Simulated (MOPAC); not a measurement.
# Si2NH4F3 (SMILES F[SiH2]N[SiH](F)F) at PM3, part 2 of 2

MOPAC 23.2.5.

**3. The doublet cation: a single-point energy at PM3**

File mol.mop:

```
PM3 DOUBLET 1SCF DISP CHARGE=1 AUX(PRECISION=6) THREADS=1


F     -0.565257 +1    -2.430962 +1     0.570370 +1
Si    -1.067932 +1    -1.122559 +1    -0.213636 +1
N      0.343851 +1    -0.150698 +1    -0.625672 +1
Si     0.828307 +1     1.181486 +1     0.413152 +1
F      2.292436 +1     0.918499 +1     0.996096 +1
F      1.033449 +1     2.488729 +1    -0.483028 +1
H     -2.002394 +1    -0.329151 +1     0.665277 +1
H     -1.808512 +1    -1.557853 +1    -1.453046 +1
H      0.954477 +1    -0.458636 +1    -1.350169 +1
H     -0.189212 +1     1.404204 +1     1.509125 +1
```

The run is started by

```console
$ mopac mol.mop
```

mol.out:

```text
MOPAC v23.2.5
PM3 CALCULATION RESULTS

 *  PM3        - The PM3 Hamiltonian to be used
 *  DOUBLET    - SPIN STATE DEFINED AS A DOUBLET
 *
 *
 *
 *                 CHARGE ON SYSTEM = +1
 *
 *
 *
 *  1SCF       - DO 1 SCF AND THEN STOP
 *  THREADS=1  - MULTI-THREADING NOT USED
 *  AUX        - OUTPUT AUXILIARY INFORMATION
 *  DISP       - PRINT DISPERSION AND HYDROGEN BOND ENERGIES
PM3 DOUBLET 1SCF DISP CHARGE=1 AUX(PRECISION=6) THREADS=1

   ATOM   CHEMICAL          X               Y               Z
  NUMBER   SYMBOL      (ANGSTROMS)     (ANGSTROMS)     (ANGSTROMS)

     1       F         -0.56525700  *  -2.43096200  *   0.57037000  *
     2      Si         -1.06793200  *  -1.12255900  *  -0.21363600  *
     3       N          0.34385100  *  -0.15069800  *  -0.62567200  *
     4      Si          0.82830700  *   1.18148600  *   0.41315200  *
     5       F          2.29243600  *   0.91849900  *   0.99609600  *
     6       F          1.03344900  *   2.48872900  *  -0.48302800  *
     7       H         -2.00239400  *  -0.32915100  *   0.66527700  *
     8       H         -1.80851200  *  -1.55785300  *  -1.45304600  *
     9       H          0.95447700  *  -0.45863600  *  -1.35016900  *
    10       H         -0.18921200  *   1.40420400  *   1.50912500  *

          CARTESIAN COORDINATES

    NO.       ATOM           X           Y           Z

     1         F         -0.5653     -2.4310      0.5704
     2        Si         -1.0679     -1.1226     -0.2136
     3         N          0.3439     -0.1507     -0.6257
     4        Si          0.8283      1.1815      0.4132
     5         F          2.2924      0.9185      0.9961
     6         F          1.0334      2.4887     -0.4830
     7         H         -2.0024     -0.3292      0.6653
     8         H         -1.8085     -1.5579     -1.4530
     9         H          0.9545     -0.4586     -1.3502
    10         H         -0.1892      1.4042      1.5091

           Empirical Formula: H4 N F3 Si2  =    10 atoms

      MOLECULAR POINT GROUP   :   C1

 DOUBLET STATE CALCULATION

          UHF CALCULATION, NO. OF ALPHA ELECTRONS =   19
                           NO. OF BETA  ELECTRONS =   18

 -------------------------------------------------------------------------------
 PM3 DOUBLET 1SCF DISP CHARGE=1 AUX(PRECISION=6) THREADS=1

     1SCF WAS SPECIFIED, SO BFGS WAS NOT USED
     SCF FIELD WAS ACHIEVED

                              PM3 CALCULATION

          FINAL HEAT OF FORMATION =       -112.56413 KCAL/MOL =    -470.96832 KJ/MOL

          TOTAL ENERGY            =     -38942.61743 KCAL/MOL = ELECTRONIC ENERGY + CORE-CORE REPULSION
          ENERGY OF ATOMS         =      38830.05330 KCAL/MOL
                              SUM =       -112.56413 KCAL/MOL
          DISPERSION ENERGY       =          0.00000 KCAL/MOL
                              SUM =       -112.56413 KCAL/MOL = FINAL HEAT OF FORMATION

          TOTAL ENERGY            =      -1688.71172 EV
          ELECTRONIC ENERGY       =      -4384.90820 EV
          CORE-CORE REPULSION     =       2696.19648 EV
          COSMO AREA              =        142.30 SQUARE ANGSTROMS
          COSMO VOLUME            =        136.95 CUBIC ANGSTROMS

          IONIZATION POTENTIAL    =         15.125392 EV
          ALPHA SOMO LUMO (EV)    =        -15.224 -5.852
          BETA  SOMO LUMO (EV)    =        -15.125 -7.536
          NO. OF ALPHA ELECTRONS  =         19
          NO. OF BETA  ELECTRONS  =         18
          MOLECULAR WEIGHT        =        131.2045         POINT GROUP:  C1

          MOLECULAR DIMENSIONS (Angstroms)

            Atom       Atom       Distance
            H     8    F     5     5.38037
            F     6    F     1     4.34151
            H    10    H     9     3.35942

          SCF CALCULATIONS        =          1

          WALL-CLOCK TIME         =      0.012 SECONDS
          COMPUTATION TIME        =      0.012 SECONDS

   ATOM   CHEMICAL          X               Y               Z
  NUMBER   SYMBOL      (ANGSTROMS)     (ANGSTROMS)     (ANGSTROMS)

     1       F         -0.56525700  *  -2.43096200  *   0.57037000  *
     2      Si         -1.06793200  *  -1.12255900  *  -0.21363600  *
     3       N          0.34385100  *  -0.15069800  *  -0.62567200  *
     4      Si          0.82830700  *   1.18148600  *   0.41315200  *
     5       F          2.29243600  *   0.91849900  *   0.99609600  *
     6       F          1.03344900  *   2.48872900  *  -0.48302800  *
     7       H         -2.00239400  *  -0.32915100  *   0.66527700  *
     8       H         -1.80851200  *  -1.55785300  *  -1.45304600  *
     9       H          0.95447700  *  -0.45863600  *  -1.35016900  *
    10       H         -0.18921200  *   1.40420400  *   1.50912500  *

                             CARTESIAN COORDINATES

   1    F       -0.565257000    -2.430962000     0.570370000
   2   Si       -1.067932000    -1.122559000    -0.213636000
   3    N        0.343851000    -0.150698000    -0.625672000
   4   Si        0.828307000     1.181486000     0.413152000
   5    F        2.292436000     0.918499000     0.996096000
   6    F        1.033449000     2.488729000    -0.483028000
   7    H       -2.002394000    -0.329151000     0.665277000
   8    H       -1.808512000    -1.557853000    -1.453046000
   9    H        0.954477000    -0.458636000    -1.350169000
  10    H       -0.189212000     1.404204000     1.509125000

           Empirical Formula: H4 N F3 Si2  =    10 atoms

      MOLECULAR POINT GROUP   :   C1

          ALPHA EIGENVALUES
 -34.06130 -26.63819 -25.87270 -25.26037 -23.34168 -21.85689 -21.17886 -21.00124
 -20.72811 -20.54199 -20.28983 -20.07871 -19.69594 -19.41616 -19.19076 -18.52225
 -17.28923 -16.23006 -15.22415  -5.85152  -4.81871  -3.39543  -2.84484  -2.73649
  -2.68241  -2.49244  -2.03128  -1.71294

           BETA EIGENVALUES
 -33.29179 -26.58287 -25.72080 -25.16332 -23.14854 -21.72733 -21.16038 -20.96446
 -20.71801 -20.53133 -20.24153 -19.95617 -19.70481 -19.39268 -18.79775 -17.35309
 -16.20033 -15.12539  -7.53620  -5.56081  -4.63136  -3.27168  -2.79537  -2.64238
  -2.57159  -2.19265  -1.96804  -1.57113

              NET ATOMIC CHARGES AND DIPOLE CONTRIBUTIONS

  ATOM NO.   TYPE          CHARGE      No. of ELECS.   s-Pop       p-Pop
    1          F          -0.260624        7.2606     1.59708     5.66354
    2         Si           0.972823        3.0272     0.88520     2.14198
    3          N          -0.012346        5.0123     1.45273     3.55961
    4         Si           1.127782        2.8722     0.87288     1.99934
    5          F          -0.272823        7.2728     1.60740     5.66542
    6          F          -0.275536        7.2755     1.60694     5.66860
    7          H          -0.132555        1.1326     1.13256
    8          H          -0.129249        1.1292     1.12925
    9          H           0.112249        0.8878     0.88775
   10          H          -0.129722        1.1297     1.12972
 DIPOLE           X         Y         Z       TOTAL
 POINT-CHG.    -2.895    -0.864    -1.908     3.573
 HYBRID         0.731    -0.401    -0.838     1.182
 SUM           -2.164    -1.265    -2.746     3.718

          ATOMIC ORBITAL ELECTRON POPULATIONS

     Atom    s        px        py        pz
    1  F   1.59708   1.92870   1.81782   1.91702
    2 Si   0.88520   0.67496   0.66815   0.79886
    3  N   1.45273   1.18710   1.26546   1.10706
    4 Si   0.87288   0.71509   0.60149   0.68276
    5  F   1.60740   1.79117   1.94084   1.93341
    6  F   1.60694   1.95434   1.82052   1.89373
    7  H   1.13256
    8  H   1.12925
    9  H   0.88775
   10  H   1.12972

                    (SZ)    =    0.500000
                    (S**2)  =    0.755866

          ATOMIC ORBITAL SPIN POPULATIONS

    Atom   Total    s     px     py     pz
         Atomic
    1  F  0.0229  0.010 -0.000  0.008  0.005
    2 Si -0.0789 -0.012 -0.027 -0.013 -0.028
    3  N  1.0326  0.030  0.287  0.316  0.399
    4 Si -0.0306 -0.006 -0.003 -0.011 -0.011
    5  F  0.0134  0.006  0.008 -0.001 -0.000
    6  F  0.0095  0.006  0.001  0.001  0.002
    7  H  0.0047  0.005
    8  H  0.0575  0.058
    9  H -0.0281 -0.028
   10  H -0.0029 -0.003

 *                    *
 * JOB ENDED NORMALLY *
 *                    *

 TOTAL JOB TIME:             0.02 SECONDS

 == MOPAC DONE ==
```

Run time: 0.04 s. Hardware: 1 thread of Intel Xeon Platinum 8375C at 2.90GHz (Ice Lake), shared host.

**4. Summary of results**

The summary covers parts 1 to 2.

At PM3:

```
                                          quantity            value
                     run 2, PM3: heat of formation  -306.6 kcal/mol
            run 2, PM3: lowest harmonic wavenumber          32 cm⁻¹
           run 2, PM3: highest harmonic wavenumber        3449 cm⁻¹
                     run 2, PM3: zero-point energy     127.0 kJ/mol
                      doublet cation: total energy     -62.05901 Eh
        doublet cation: HOMO energy (over α and β)        -15.12 eV
        doublet cation: LUMO energy (over α and β)         -7.54 eV
                 doublet cation: heat of formation  -112.6 kcal/mol
                              doublet cation: ⟨S²⟩            0.756
vertical ionisation energy (to the doublet cation)         8.413 eV
```

**Reading.** Removing an electron at fixed nuclei costs 8.41 eV (194 kcal/mol). All 24 modes (run 2, PM3) are real, so the shape is a minimum at this level.
